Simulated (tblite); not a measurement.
# CH4BNOS (SMILES SC1NBO1) at GFN1-xTB

What is the vertical singlet–triplet gap of CH4BNOS at GFN1-xTB? 

The results are computed with tblite 0.8.0.

35 further runs of the same task are left out: 35 set aside as unsound or not needed.

## (1) The system as given

CH4BNOS: 9 atoms, total charge 0, spin state singlet. SMILES: `SC1NBO1`. Geometry: relaxed at GFN2-xTB. This is one conformer, not always the lowest.

Bond lengths: S1–C2 1.834 Å, C2–N3 1.425 Å, N3–B4 1.405 Å, C2–O5 1.399 Å, B4–O5 1.400 Å, S1–H6 1.328 Å, C2–H7 1.097 Å, N3–H8 1.002 Å, B4–H9 1.157 Å. Some angles: S1–C2–N3 114.1°, S1–C2–O5 112.4°, N3–C2–O5 92.8°, C2–N3–B4 86.2°, N3–B4–O5 93.5°, C2–O5–B4 87.4°, S1–C2–H7 108.1°, N3–C2–H7 116.2°, O5–C2–H7 112.7°, C2–S1–H6 94.4°.

## (2) Energy and gradient at GFN1-xTB

job.py

```python
import json
import numpy as np
from tblite.interface import Calculator

symbols = ["S", "C", "N", "B", "O", "H", "H", "H", "H"]
numbers = np.array([16, 6, 7, 5, 8, 1, 1, 1, 1])
positions = np.array([
    [-0.523440, 0.665530, 1.840310],
    [-0.523640, 0.213380, 0.063310],
    [0.018400, -1.075640, -0.208790],
    [1.026530, -0.400110, -0.917610],
    [0.486190, 0.863980, -0.653230],
    [-0.600390, 1.971850, 1.613610],
    [-1.524360, 0.412650, -0.339770],
    [-0.318440, -1.953920, 0.136390],
    [1.959140, -0.697710, -1.534230],
]) / 0.52917721  # angstrom to bohr

calc = Calculator("GFN1-xTB", numbers, positions, charge=0, uhf=0)
calc.set("accuracy", 0.1)
calc.add("spin-polarization", 1.0)
res = calc.singlepoint()

print(f"E(total): {res.get('energy') * 2625.4996:.8f} kJ/mol")
eps = np.atleast_2d(res.get("orbital-energies")) * 27.211386
occ = np.atleast_2d(res.get("orbital-occupations"))
filled = occ.sum(axis=0) if eps.shape[0] == 1 else occ[0]
homo = np.nonzero(filled > 0.5)[0].max()
print(f"HOMO {eps[0, homo]:.4f} eV")
if homo + 1 < eps.shape[1]:
    print(f"LUMO {eps[0, homo + 1]:.4f} eV, gap {eps[0, homo + 1] - eps[0, homo]:.4f} eV")
mu = res.get("dipole") * 2.541746
print(f"dipole: {np.linalg.norm(mu):.4f} D, components " + " ".join(f"{c:.4f}" for c in mu))
q = res.get("charges")
g = res.get("gradient")
print("atom     charge      dE/dx        dE/dy        dE/dz   (Eh/bohr)")
for i, s in enumerate(symbols):
    print(f"{s:<2}{i + 1:<3} {q[i]:9.4f} {g[i, 0]:12.7f} {g[i, 1]:12.7f} {g[i, 2]:12.7f}")
print(f"gradient norm {np.linalg.norm(g):.6f} Eh/bohr")
out = {k: np.asarray(res.get(k)).tolist() for k in ("energy", "gradient", "charges", "dipole", "orbital-energies", "orbital-occupations")}
out.update(symbols=symbols, positions=(positions * 0.529177210903).tolist())
json.dump(out, open("results.json", "w"))
```

Launch:

```bash
$ python job.py
```

The program printed:

```text
------------------------------------------------------------
  cycle        total energy    energy error   density error
------------------------------------------------------------
      1     -17.08034665952  -1.7206672E+01   4.3754475E-01
      2     -17.28278069549  -2.0243404E-01   2.2498497E-01
      3     -17.28760123356  -4.8205381E-03   1.0058043E-01
      4     -17.28893443274  -1.3331992E-03   1.9207113E-02
      5     -17.28939014003  -4.5570728E-04   2.5529617E-03
      6     -17.28940112603  -1.0986007E-05   1.0527786E-03
      7     -17.28940370781  -2.5817823E-06   2.6336019E-04
      8     -17.28940390050  -1.9268780E-07   1.0595862E-04
      9     -17.28940392125  -2.0749475E-08   6.7462116E-05
     10     -17.28940393448  -1.3227023E-08   1.4716301E-05
     11     -17.28940393510  -6.2059868E-10   2.6898637E-06
     12     -17.28940393512  -1.9976909E-11   8.4878846E-08
------------------------------------------------------------

 total:                                   0.020 sec
E(total): -45393.32311589 kJ/mol
HOMO -10.9272 eV
LUMO -5.4834 eV, gap 5.4437 eV
dipole: 2.2280 D, components -1.7290 -1.4038 0.0634
atom     charge      dE/dx        dE/dy        dE/dz   (Eh/bohr)
S 1     -0.2087   -0.0007701    0.0029481    0.0032154
C 2      0.3858    0.0138565   -0.0098849   -0.0176736
N 3     -0.4518    0.0033234    0.0146046   -0.0029746
B 4      0.4577   -0.0051292    0.0025907    0.0027931
O 5     -0.4931   -0.0053806   -0.0140728    0.0068394
H 6      0.1405   -0.0004938    0.0010076    0.0005859
H 7      0.0233    0.0002814    0.0012996    0.0041098
H 8      0.2221   -0.0002198    0.0001870   -0.0005615
H 9     -0.0758   -0.0054678    0.0013201    0.0036660
gradient norm 0.035146 Eh/bohr
```

It took 0.65 s on 1 thread of AMD EPYC (Zen 3), shared host.

## (3) The triplet at the same level

run.py

```python
import json
import numpy as np
from tblite.interface import Calculator
from tblite.interface import symbols_to_numbers

geometry = """
S     -0.523440     0.665530     1.840310
C     -0.523640     0.213380     0.063310
N      0.018400    -1.075640    -0.208790
B      1.026530    -0.400110    -0.917610
O      0.486190     0.863980    -0.653230
H     -0.600390     1.971850     1.613610
H     -1.524360     0.412650    -0.339770
H     -0.318440    -1.953920     0.136390
H      1.959140    -0.697710    -1.534230
"""
lines = [l.split() for l in geometry.strip().splitlines()]
symbols = [l[0] for l in lines]
numbers = np.array(symbols_to_numbers(symbols))
positions = np.array([l[1:4] for l in lines], float) / 0.529177210903

calculator = Calculator("GFN1-xTB", numbers, positions, charge=0, uhf=2)
calculator.set("verbosity", 0)
calculator.set("accuracy", 0.1)
calculator.add("spin-polarization", 1.0)
sp = calculator.singlepoint()

print(f"total energy: {sp.get('energy') * 27.211386:.8f} eV")
eps = np.atleast_2d(sp.get("orbital-energies")) * 27.211386
occ = np.atleast_2d(sp.get("orbital-occupations"))
filled = occ.sum(axis=0) if eps.shape[0] == 1 else occ[0]
homo = np.nonzero(filled > 0.5)[0].max()
print(f"HOMO {eps[0, homo]:.4f} eV")
if homo + 1 < eps.shape[1]:
    print(f"LUMO {eps[0, homo + 1]:.4f} eV, gap {eps[0, homo + 1] - eps[0, homo]:.4f} eV")
mu = sp.get("dipole") * 2.541746
print(f"Dipole moment: {np.linalg.norm(mu):.4f} D, components " + " ".join(f"{c:.4f}" for c in mu))
q = sp.get("charges")
g = sp.get("gradient")
print("atom     charge      dE/dx        dE/dy        dE/dz   (Eh/bohr)")
for i, s in enumerate(symbols):
    print(f"{s:<2}{i + 1:<3} {q[i]:9.4f} {g[i, 0]:12.7f} {g[i, 1]:12.7f} {g[i, 2]:12.7f}")
print(f"gradient norm {np.linalg.norm(g):.6f} Eh/bohr")
out = {k: np.asarray(sp.get(k)).tolist() for k in ("energy", "gradient", "charges", "dipole", "orbital-energies", "orbital-occupations")}
out.update(symbols=symbols, positions=(positions * 0.529177210903).tolist())
json.dump(out, open("results.json", "w"))
```

Launch:

```bash
$ python run.py
```

The program printed:

```text
total energy: -465.01017485 eV
HOMO -5.7297 eV
LUMO -4.7164 eV, gap 1.0133 eV
Dipole moment: 2.6071 D, components -2.3228 -1.0565 0.5344
atom     charge      dE/dx        dE/dy        dE/dz   (Eh/bohr)
S 1     -0.0699    0.0030985    0.0006136   -0.0893509
C 2      0.3179    0.0000281    0.0021919    0.0516944
N 3     -0.4386    0.0233362    0.0140732   -0.0038247
B 4      0.4029   -0.0251665    0.0023935    0.0124638
O 5     -0.4973    0.0038388   -0.0178418    0.0106552
H 6      0.1297   -0.0005279   -0.0053153    0.0181833
H 7      0.0287    0.0025920    0.0017558   -0.0003149
H 8      0.2115   -0.0002004    0.0007036   -0.0009917
H 9     -0.0850   -0.0069987    0.0014255    0.0014858
gradient norm 0.114424 Eh/bohr
```

Wall time 0.51 s (1 thread of AMD EPYC (Zen 3), shared host).

## (4) Outcome

At GFN1-xTB:

| quantity | value |
| --- | --- |
| singlet: total energy | -17.28940 Eh |
| singlet: dipole moment | 2.23 D |
| singlet: HOMO energy | -10.93 eV |
| singlet: LUMO energy | -5.48 eV |
| singlet: HOMO–LUMO gap | 5.44 eV |
| singlet: largest force on an atom | 1.262 eV/Å |
| triplet: total energy | -17.08881 Eh |
| triplet: dipole moment | 2.61 D |
| triplet: HOMO energy (as the program lists it) | -5.73 eV |
| triplet: LUMO energy (as the program lists it) | -4.72 eV |
| triplet: largest force on an atom | 4.597 eV/Å |
| vertical energy of the triplet above the singlet | 5.458 eV |

In words: At this shape the triplet lies 5.46 eV (126 kcal/mol) above the singlet. The largest force (singlet) is 1.26 eV/Å: the shape isn't a stationary point for this species at this level.
